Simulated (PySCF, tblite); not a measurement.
**C₅H₁₀BrFSi₂: geometry, infrared bands and NMR shifts**

What infrared bands and NMR shifts should C₅H₁₀BrFSi₂ (`C=C/C=C\[C@H](F)[SiH2][SiH2]Br`) show?

The runs use tblite 0.8.0 and PySCF 2.14.0, with density-fitted response routines of our own; the level of theory stands in each step. All values are computed, except where a source is named. Atoms are numbered from 0 throughout.

## 1. The starting structure

19 atoms, charge 0, multiplicity 1; geometry from: force field or distance geometry start.

Bonds of the start (Å): C0–C1 1.34, C1–C2 1.45, C2–C3 1.32, C3–C4 1.47, C4–F5 1.36, C4–Si6 1.87, Si6–Si7 2.22, Si7–Br8 2.25, C0–H9 1.07, C0–H10 1.07, C1–H11 1.10, C2–H12 1.07, C3–H13 1.10, C4–H14 1.14, Si6–H15 1.46, Si6–H16 1.47, Si7–H17 1.47, Si7–H18 1.50.

## 2. Optimising the geometry with GFN2-xTB

The job: settings as JSON, then the geometry in Å.

```
{"job": {"kind": "relax", "xc": "GFN2-xTB", "basis": "xTB"}, "charge": 0, "multiplicity": 1}
C      3.875200     0.223000     0.585500
C      2.551100     0.194800     0.388400
C      1.934500    -0.500700    -0.720100
C      0.615000    -0.457800    -0.816600
C     -0.257100     0.216000     0.161200
F     -0.167800    -0.273100     1.429400
Si    -1.998600     0.127700    -0.512000
Si    -3.512600    -0.155100     1.089600
Br    -4.426300     1.796100     1.748100
H      4.575600    -0.251000    -0.068300
H      4.239900     0.757300     1.443200
H      1.889600     0.692900     1.110300
H      2.492700    -1.024300    -1.468100
H      0.166100    -0.990700    -1.663900
H      0.020700     1.317700     0.221800
H     -2.316400     1.307000    -1.313500
H     -2.075300    -1.053900    -1.384600
H     -3.005400    -0.902600     2.247100
H     -4.610600    -1.014200     0.545300
```

The run is started by

```
$ OMP_NUM_THREADS=1 python probes_run.py task.json out
```

This one command runs all jobs of the session in turn.

The program printed:

```text
step      E/eV     max force
  0    -762.86229    1.972
  1    -762.99982    0.995
  2    -763.05322    0.816
  3    -763.09890    0.600
  4    -763.15569    0.629
  5    -763.18645    0.480
  6    -763.21595    0.468
  7    -763.24045    0.415
  8    -763.26276    0.341
  9    -763.27841    0.338
 10    -763.29116    0.275
 11    -763.30111    0.274
 12    -763.30996    0.268
 13    -763.31815    0.221
 14    -763.32488    0.278
 15    -763.33070    0.247
 16    -763.33566    0.174
 17    -763.33969    0.155
 18    -763.34291    0.120
 19    -763.34520    0.114
 20    -763.34683    0.081
 21    -763.34823    0.090
 22    -763.34959    0.110
 23    -763.35090    0.098
 24    -763.35204    0.082
 25    -763.35290    0.074
 26    -763.35355    0.061
 27    -763.35413    0.065
 28    -763.35460    0.057
 29    -763.35495    0.043
 30    -763.35526    0.047
 31    -763.35558    0.056
 32    -763.35587    0.042
 33    -763.35610    0.041
 34    -763.35629    0.036
 35    -763.35650    0.042
 36    -763.35684    0.061
 37    -763.35737    0.078
 38    -763.35808    0.074
 39    -763.35880    0.060
 40    -763.35933    0.045
 41    -763.35964    0.038
 42    -763.35987    0.033
 43    -763.36008    0.032
 44    -763.36031    0.037
 45    -763.36056    0.037
 46    -763.36080    0.045
 47    -763.36102    0.036
 48    -763.36121    0.032
 49    -763.36144    0.034
 50    -763.36176    0.052
 51    -763.36222    0.063
 52    -763.36279    0.056
 53    -763.36334    0.053
 54    -763.36389    0.053
 55    -763.36456    0.078
 56    -763.36556    0.111
 57    -763.36703    0.122
 58    -763.36865    0.092
 59    -763.36984    0.077
 60    -763.37083    0.083
 61    -763.37158    0.119
 62    -763.37297    0.143
 63    -763.37442    0.095
 64    -763.37659    0.075
 65    -763.37726    0.064
 66    -763.37847    0.058
 67    -763.37922    0.063
 68    -763.37988    0.065
 69    -763.38069    0.071
 70    -763.38166    0.065
 71    -763.38263    0.070
 72    -763.38313    0.066
 73    -763.38370    0.065
 74    -763.38418    0.067
 75    -763.38461    0.051
 76    -763.38489    0.039
 77    -763.38510    0.040
 78    -763.38524    0.070
 79    -763.38549    0.052
 80    -763.38588    0.045
 81    -763.38625    0.042
 82    -763.38661    0.042
 83    -763.38688    0.040
 84    -763.38719    0.042
 85    -763.38752    0.046
 86    -763.38811    0.077
 87    -763.38899    0.096
 88    -763.38996    0.113
 89    -763.39026    0.101
 90    -763.39141    0.058
 91    -763.39195    0.059
 92    -763.39333    0.102
 93    -763.39480    0.118
 94    -763.39710    0.130
 95    -763.40034    0.157
 96    -763.40284    0.159
 97    -763.40442    0.154
 98    -763.40666    0.083
 99    -763.40802    0.097
100    -763.40920    0.077
101    -763.41052    0.072
102    -763.41182    0.082
103    -763.41341    0.094
104    -763.41529    0.100
105    -763.41115    0.358
106    -763.41763    0.059
107    -763.41834    0.060
108    -763.41924    0.062
109    -763.41961    0.100
110    -763.42051    0.103
111    -763.42206    0.124
112    -763.42276    0.047
113    -763.42317    0.043
114    -763.42357    0.078
115    -763.42409    0.081
116    -763.42482    0.091
117    -763.42565    0.082
118    -763.42649    0.068
119    -763.42705    0.083
120    -763.42834    0.088
121    -763.42976    0.091
122    -763.43166    0.123
123    -763.43357    0.139
124    -763.43572    0.121
125    -763.43848    0.152
126    -763.44104    0.223
127    -763.44474    0.187
128    -763.44785    0.168
129    -763.45252    0.156
130    -763.45561    0.164
131    -763.46224    0.205
132    -763.46878    0.185
133    -763.47176    0.190
134    -763.47597    0.124
135    -763.47829    0.135
136    -763.48069    0.129
137    -763.48471    0.163
138    -763.49094    0.226
139    -763.50069    0.285
140    -763.50737    0.186
141    -763.50912    0.309
142    -763.51607    0.169
143    -763.51803    0.149
144    -763.52019    0.149
145    -763.52331    0.101
146    -763.52604    0.076
147    -763.52754    0.089
148    -763.52907    0.098
149    -763.53063    0.113
150    -763.53215    0.117
151    -763.53392    0.101
152    -763.53536    0.079
153    -763.53641    0.066
154    -763.53712    0.054
155    -763.53764    0.045
156    -763.53799    0.048
157    -763.53847    0.051
158    -763.53902    0.055
159    -763.53962    0.054
160    -763.54015    0.061
161    -763.54066    0.071
162    -763.54124    0.068
163    -763.54207    0.081
164    -763.54299    0.061
165    -763.54395    0.078
166    -763.54487    0.074
167    -763.54600    0.089
168    -763.54718    0.091
169    -763.54875    0.085
170    -763.55000    0.073
171    -763.55095    0.069
172    -763.55171    0.065
173    -763.55260    0.067
174    -763.55357    0.107
175    -763.55447    0.069
176    -763.55522    0.072
177    -763.55588    0.073
178    -763.55661    0.067
179    -763.55755    0.066
180    -763.55834    0.079
181    -763.55884    0.075
182    -763.55936    0.038
183    -763.55971    0.036
184    -763.56005    0.037
185    -763.56035    0.039
186    -763.56072    0.046
187    -763.56108    0.048
188    -763.56144    0.045
189    -763.56179    0.053
190    -763.56213    0.045
191    -763.56247    0.041
192    -763.56276    0.039
193    -763.56299    0.033
194    -763.56322    0.033
195    -763.56347    0.053
196    -763.56375    0.056
197    -763.56402    0.043
198    -763.56433    0.041
199    -763.56466    0.039
200    -763.56501    0.050
201    -763.56539    0.056
202    -763.56585    0.049
203    -763.56637    0.047
204    -763.56691    0.049
205    -763.56744    0.057
206    -763.56793    0.070
207    -763.56844    0.069
208    -763.56903    0.047
209    -763.56991    0.059
210    -763.57063    0.063
211    -763.57162    0.099
212    -763.57262    0.099
213    -763.57365    0.074
214    -763.57431    0.094
215    -763.57542    0.087
216    -763.57671    0.075
217    -763.57826    0.072
218    -763.57969    0.113
219    -763.58078    0.074
220    -763.58151    0.061
221    -763.58187    0.051
222    -763.58233    0.052
223    -763.58305    0.072
224    -763.58392    0.068
225    -763.58439    0.043
226    -763.58479    0.050
227    -763.58516    0.050
228    -763.58555    0.046
229    -763.58552    0.112
230    -763.58628    0.039
231    -763.58669    0.033
232    -763.58772    0.058
233    -763.58810    0.047
234    -763.58848    0.036
235    -763.58874    0.026
236    -763.58887    0.018
237    -763.58897    0.027
238    -763.58905    0.016
239    -763.58911    0.019
240    -763.58915    0.017
241    -763.58919    0.014
242    -763.58923    0.014
243    -763.58927    0.016
244    -763.58931    0.012
245    -763.58935    0.016
246    -763.58941    0.015
247    -763.58947    0.020
248    -763.58955    0.022
249    -763.58961    0.023
250    -763.58965    0.016
251    -763.58967    0.012
252    -763.58968    0.009
```

The steps of the relaxation: (not every step is listed)

| step | energy from step 0 (eV) | largest force (eV/Å) |
| --- | --- | --- |
| 0 | 0.0000 | 1.9722 |
| 1 | -0.1375 | 0.9955 |
| 2 | -0.1909 | 0.8157 |
| 3 | -0.2366 | 0.6002 |
| 4 | -0.2934 | 0.6287 |
| 5 | -0.3242 | 0.4798 |
| 6 | -0.3537 | 0.4681 |
| 7 | -0.3782 | 0.4149 |
| 8 | -0.4005 | 0.3408 |
| 31 | -0.4933 | 0.0563 |
| 54 | -0.5016 | 0.0532 |
| 77 | -0.5228 | 0.0404 |
| 100 | -0.5469 | 0.0767 |
| 123 | -0.5713 | 0.1387 |
| 146 | -0.6637 | 0.0758 |
| 169 | -0.6865 | 0.0851 |
| 192 | -0.7005 | 0.0386 |
| 215 | -0.7131 | 0.0875 |
| 238 | -0.7268 | 0.0158 |
| 247 | -0.7272 | 0.0197 |
| 248 | -0.7273 | 0.0222 |
| 249 | -0.7273 | 0.0229 |
| 250 | -0.7274 | 0.0162 |
| 251 | -0.7274 | 0.0119 |
| 252 | -0.7274 | 0.0095 |

Distances of close pairs at the start and the end, largest changes first:

| bond | before (Å) | after (Å) | change (Å) |
| --- | --- | --- | --- |
| Si6–Si7 | 2.222 | 2.314 | +0.092 |
| C4–Si6 | 1.869 | 1.932 | +0.063 |
| C4–H14 | 1.138 | 1.094 | -0.044 |
| Si7–H18 | 1.497 | 1.459 | -0.037 |
| C4–F5 | 1.362 | 1.397 | +0.035 |
| Si7–Br8 | 2.253 | 2.235 | -0.018 |
| C1–H11 | 1.099 | 1.082 | -0.017 |
| C3–H13 | 1.097 | 1.081 | -0.016 |

The final coordinates are the input of the step that follows.

## 3. Infrared spectrum with GFN2-xTB

The job: settings as JSON, then the geometry in Å.

```
{"job": {"kind": "ir", "xc": "GFN2-xTB", "basis": "xTB"}, "charge": 0, "multiplicity": 1}
C      3.496624     1.038664     0.090763
C      2.337936     0.403775     0.244109
C      1.882836    -0.636399    -0.647581
C      0.715590    -1.280000    -0.566398
C     -0.359059    -1.019551     0.415126
F     -1.196449    -2.134193     0.507791
Si    -1.474225     0.452128    -0.153297
Si    -3.448991     0.232724     1.032239
Br    -4.597053     2.128318     0.741131
H      4.160230     0.807439    -0.726126
H      3.820483     1.808586     0.769325
H      1.690857     0.661727     1.071562
H      2.567522    -0.903542    -1.441314
H      0.466437    -2.039966    -1.293910
H      0.031648    -0.869775     1.426038
H     -0.705611     1.677379     0.087495
H     -1.668055     0.316113    -1.600741
H     -3.339425     0.150906     2.488016
H     -4.391098    -0.785084     0.578639
```

The program printed:

```text
mode    cm-1     km/mol
  1      18.3      3.53
  2      24.5      5.48
  3      40.4      2.64
  4      64.2      5.68
  5      94.8      1.52
  6     117.2      2.13
  7     132.2      3.46
  8     181.1      1.19
  9     254.7     10.87
 10     327.2     32.60
 11     358.5     14.63
 12     365.2     15.30
 13     377.6      3.18
 14     397.2      2.14
 15     438.9      8.52
 16     486.9     11.41
 17     566.4     29.53
 18     599.6     17.51
 19     605.2      7.02
 20     644.2    836.89
 21     657.1    214.97
 22     708.8     29.77
 23     727.4     37.09
 24     772.9    362.16
 25     796.5     36.43
 26     809.5     23.15
 27     884.1      6.03
 28     916.7      4.60
 29     928.6      4.70
 30     981.4     77.89
 31    1015.6     17.77
 32    1052.5     24.34
 33    1113.3     26.98
 34    1162.0      1.05
 35    1248.5      3.45
 36    1258.4      8.24
 37    1300.7      1.48
 38    1351.6      9.94
 39    1417.1      2.43
 40    1659.4      1.54
 41    1664.6     37.66
 42    2234.6    121.20
 43    2245.0     72.42
 44    2263.5    405.28
 45    2293.4    207.42
 46    2919.2     25.22
 47    3058.0      2.45
 48    3067.3     42.28
 49    3081.1     44.37
 50    3103.2     18.96
 51    3134.1     40.77
```

The strongest bands and the atoms that carry them (share of the mass-weighted mode):

| cm⁻¹ | km/mol | atoms |
| --- | --- | --- |
| 644 | 836.9 | H16 27 %, H15 17 %, H18 16 %, H17 16 % |
| 657 | 215.0 | C3 23 %, C2 21 % |
| 773 | 362.2 | H15 35 %, H16 29 %, H18 15 %, H17 15 % |
| 981 | 77.9 | C4 52 %, F5 26 % |
| 2235 | 121.2 | H16 66 %, H15 19 % |
| 2245 | 72.4 | H15 74 %, H16 22 % |
| 2264 | 405.3 | H17 81 % |
| 2293 | 207.4 | H18 88 % |

## 4. NMR shieldings: PBE0/pcSseg-1

Same as in step 3 but for these lines:

```diff
@@ -1,2 +1,2 @@
-{"job": {"kind": "ir", "xc": "GFN2-xTB", "basis": "xTB"}, "charge": 0, "multiplicity": 1}
+{"job": {"kind": "nmr", "xc": "PBE0", "basis": "pcSseg-1"}, "charge": 0, "multiplicity": 1}
 C      3.496624     1.038664     0.090763
```

Method: GIAO PBE0/pcSseg-1 NMR shielding, non-relativistic, gas phase.

The program printed:

```text
coarse grid: 76080 points
cycle   1  E = -3448.2486153673  dE = -3.300e-01  |g| = 8.500e-01  |ddm| = 4.076e+00
cycle   2  E = -3448.2204622336  dE =  2.815e-02  |g| = 7.629e-01  |ddm| = 1.135e+00
cycle   3  E = -3448.3062554654  dE = -8.579e-02  |g| = 2.549e-01  |ddm| = 8.317e-01
cycle   4  E = -3448.3168194909  dE = -1.056e-02  |g| = 6.940e-02  |ddm| = 2.257e-01
cycle   5  E = -3448.3178605510  dE = -1.041e-03  |g| = 2.282e-02  |ddm| = 8.013e-02
cycle   6  E = -3448.3179820505  dE = -1.215e-04  |g| = 5.161e-03  |ddm| = 2.404e-02
cycle   7  E = -3448.3179887128  dE = -6.662e-06  |g| = 1.161e-03  |ddm| = 5.754e-03
final grid: 158296 points
cycle   8  E = -3448.3180267023  dE =  1.456e-07  |g| = 1.500e-03  |ddm| = 3.562e-03
cycle   9  E = -3448.3180260190  dE =  6.832e-07  |g| = 2.221e-03  |ddm| = 3.090e-03
cycle  10  E = -3448.3180272275  dE = -1.208e-06  |g| = 2.565e-04  |ddm| = 1.888e-03
cycle  11  E = -3448.3180272449  dE = -1.741e-08  |g| = 3.577e-05  |ddm| = 2.712e-04
cycle  12  E = -3448.3180272451  dE = -2.583e-10  |g| = 1.074e-05  |ddm| = 3.966e-05
converged SCF energy = -3448.3180272451

GIAO shielding tensors (ppm)
atom      isotropic    diamagn.    paramagn.     s11        s22        s33       span
  0 C       60.097     251.491    -191.394    -46.338     65.754    160.875    207.213
  1 C       47.885     257.137    -209.252    -70.892     49.255    165.293    236.185
  2 C       55.102     254.461    -199.360    -41.439     58.512    148.232    189.672
  3 C       46.385     255.648    -209.263    -52.104     55.066    136.193    188.297
  4 C       96.296     252.678    -156.382     55.374     80.940    152.574     97.200
  5 F      414.060     474.582     -60.523    357.796    418.327    466.055    108.259
  6 Si     412.087     881.302    -469.216    371.207    396.600    468.454     97.247
  7 Si     389.137     876.199    -487.062    349.469    373.896    444.048     94.579
  8 Br    2905.981    3123.116    -217.135   2787.885   2954.602   2975.455    187.570
  9 H       26.177      29.704      -3.527     23.049     25.516     29.967      6.918
 10 H       26.163      29.156      -2.993     23.404     25.189     29.895      6.490
 11 H       25.215      34.665      -9.449     21.394     23.439     30.812      9.417
 12 H       25.711      32.131      -6.420     23.765     24.453     28.915      5.149
 13 H       25.483      31.988      -6.505     23.555     24.343     28.551      4.997
 14 H       25.671      32.444      -6.773     23.201     24.128     29.684      6.483
 15 H       27.613      30.682      -3.069     23.173     28.143     31.521      8.348
 16 H       27.641      30.062      -2.420     24.094     27.401     31.429      7.334
 17 H       26.197      27.688      -1.491     21.175     25.614     31.803     10.628
 18 H       26.198      27.193      -0.996     20.928     25.721     31.943     11.015
```

It took 68 s on 1 thread of Arm Neoverse V1, shared host; peak memory 1.1 GiB.

The references, computed at this level on geometries of the same kind, shield at (ppm): 1H TMS 31.72, 13C TMS 186.9, 29Si TMS 349.2, 19F CFCl3 170.9, 79Br HBr 2622. Their shielding less the atom's gives the shift. The references are single molecules in the gas phase, so shifts against H2O, NH3, PH3, H3PO4 or CFCl3 are not on the usual liquid scales and can be off by tens of ppm.

| atoms | environment | σ (ppm) | δ (ppm) | δ scaled to CDCl3 |
| --- | --- | --- | --- | --- |
| C3 | alkene CH | 46.4 | 140.5 | 135.3 |
| C1 | alkene CH | 47.9 | 139.0 | 133.8 |
| C2 | alkene CH | 55.1 | 131.8 | 126.7 |
| C0 | terminal =CH2 carbon | 60.1 | 126.8 | 121.9 |
| C4 | allylic sp3 CH bonded to F and Si | 96.3 | 90.6 | 86.5 |
| H11 | hydrogen on an alkene CH | 25.22 | 6.50 | 6.24 |
| H13 | hydrogen on an alkene CH | 25.48 | 6.23 | 5.98 |
| H14 | hydrogen on an allylic sp3 CH bonded to F and Si | 25.67 | 6.05 | 5.81 |
| H12 | hydrogen on an alkene CH | 25.71 | 6.01 | 5.77 |
| H10 | hydrogen on a terminal =CH2 carbon | 26.16 | 5.55 | 5.34 |
| H9 | hydrogen on a terminal =CH2 carbon | 26.18 | 5.54 | 5.33 |
| H17 | hydrogen on a silicon bonded to Br, Si | 26.20 | 5.52 | – |
| H18 | hydrogen on a silicon bonded to Br, Si | 26.20 | 5.52 | – |
| H15 | hydrogen on a silicon bonded to C, Si | 27.61 | 4.10 | – |
| H16 | hydrogen on a silicon bonded to C, Si | 27.64 | 4.08 | – |
| F5 | fluorine on an sp3 carbon | 414.1 | -243.1 | – |
| Si7 | silicon bonded to Br, Si, 2 H | 389.1 | -40.0 | – |
| Si6 | silicon bonded to C, Si, 2 H | 412.1 | -62.9 | – |
| Br8 | bromine bonded to Si | 2906 | -284 | – |

The scaled column applies a straight-line fit of computed shieldings to shifts measured in CDCl3, with any fitted terms for Cl, Br or S neighbours, and one for carbons that bear F (root-mean-square error 0.16 ppm for H, 1.9 ppm for C).

The run also stored atomic charges by several schemes (e):

| atoms | Mulliken | IAO | Hirshfeld | ESP fit |
| --- | --- | --- | --- | --- |
| C0 | -0.13 | -0.30 | -0.09 | -0.48 |
| C1 | -0.21 | -0.14 | -0.05 | 0.00 |
| C2 | -0.10 | -0.16 | -0.05 | -0.15 |
| C3 | -0.17 | -0.16 | -0.05 | -0.40 |
| C4 | -0.03 | -0.08 | -0.02 | 0.32 |
| F5 | -0.35 | -0.33 | -0.12 | -0.25 |
| Si6 | 0.33 | 0.46 | 0.24 | 0.23 |
| Si7 | 0.44 | 0.44 | 0.24 | -0.02 |
| Br8 | -0.38 | -0.28 | -0.14 | -0.15 |

Mayer bond orders: C0–C1 1.91, C1–C2 1.10, C2–C3 1.81, C3–C4 1.05, C4–F5 0.80, C4–Si6 0.82, Si6–Si7 0.89, Si7–Br8 0.89.

The fields below are evaluated on a grid from the run's orbitals.

Frontier orbitals at PBE0/pcSseg-1, with the share of their density that lies nearest to each atom:

| orbital | energy (eV) | lies on |
| --- | --- | --- |
| HOMO | -6.79 | C0, C3 about 21 % each; C2 17 %; C1 9 % |
| LUMO | -1.36 | C0, C3 about 18 % each; C1, C2 about 11 % each |

ELF in a plane through or near 6 of the atoms.

Ten even steps from '0' (0.00) to '9' (1.00):
```
0000000000000000000000000000
0000000000000000000000000000
0000000000000000000000100000
0000001100000000000025553000
0000059940000001000147776200
0000189970000056100037887410
0000049961230178410136777410
0000136265671078534336665300
0000797383671024259141421000
0001898462730046149183530000
0000463028841269549316992000
0000000044175868512379998000
0000000587786773110049997000
0000000575563621540018982000
0000000010169812540000100000
0000000000059810210000000000
0000000000016500000000000000
0000000000000000000000000000
0000000000000000000000000000
0000000000000000000000000000
```
The map spans 14.4 Å across and 10.1 Å up, centred on the molecule. Atoms in the plane (x, y in Å): C0 (-3.5, 1.1), C1 (-2.3, 0.5), C2 (-2.0, -0.8), C3 (-0.8, -1.4), Si7 (3.5, 0.4), H18 (4.4, -0.7).

On the surface of density 0.002 e/bohr³ the electrostatic potential runs from -0.76 V near F5 to 1.37 V near H14.

## 5. Results

| quantity | value |
| --- | --- |
| strongest single infrared mode (GFN2-xTB) | 644 cm⁻¹, 837 km/mol |
| zero-point energy (GFN2-xTB) | 79.9 kcal/mol |
| 13C shifts against TMS (PBE0/pcSseg-1) | 140.5, 139.0, 131.8, 126.8, 90.6 ppm |
| 1H shifts against TMS (PBE0/pcSseg-1) | 6.50, 6.23, 6.05, 6.01, 5.55, 5.54, 5.52, 5.52, 4.10, 4.08 ppm |
| 19F shifts against CFCl3 (PBE0/pcSseg-1) | -243.1 ppm |
| 29Si shifts against TMS (PBE0/pcSseg-1) | -40.0, -62.9 ppm |
| 79Br shifts against HBr (PBE0/pcSseg-1) | -284 ppm |
| surface potential, least and greatest | -0.76 V and 1.37 V |

In words: The optimisation took 252 steps and gained 0.727 eV; among the close pairs (by a distance rule), Si6–Si7 changed most, from 2.222 to 2.314 Å. No mode is imaginary among the 51: a minimum at this level. The strongest single mode, at 644 cm⁻¹, has its largest shares on H16, H15, H18 and H17 (the list is cut at 4 atoms). GFN2-xTB is a fitted tight-binding method: band positions and strengths are rough. Its intensities can rank the bands wrongly. At PBE0/pcSseg-1: The largest span, 236 ppm, is at C1, where the paramagnetic term is -209 ppm. At PBE0/pcSseg-1, counted by nearest atom on the grid, the HOMO lies on C0, C3 about 21 % each; C2 17 %, the LUMO on C0, C3 about 18 % each; C1, C2 about 11 % each. Spin-orbit coupling is left out, which matters for shieldings and couplings at and beside the heavy atoms.
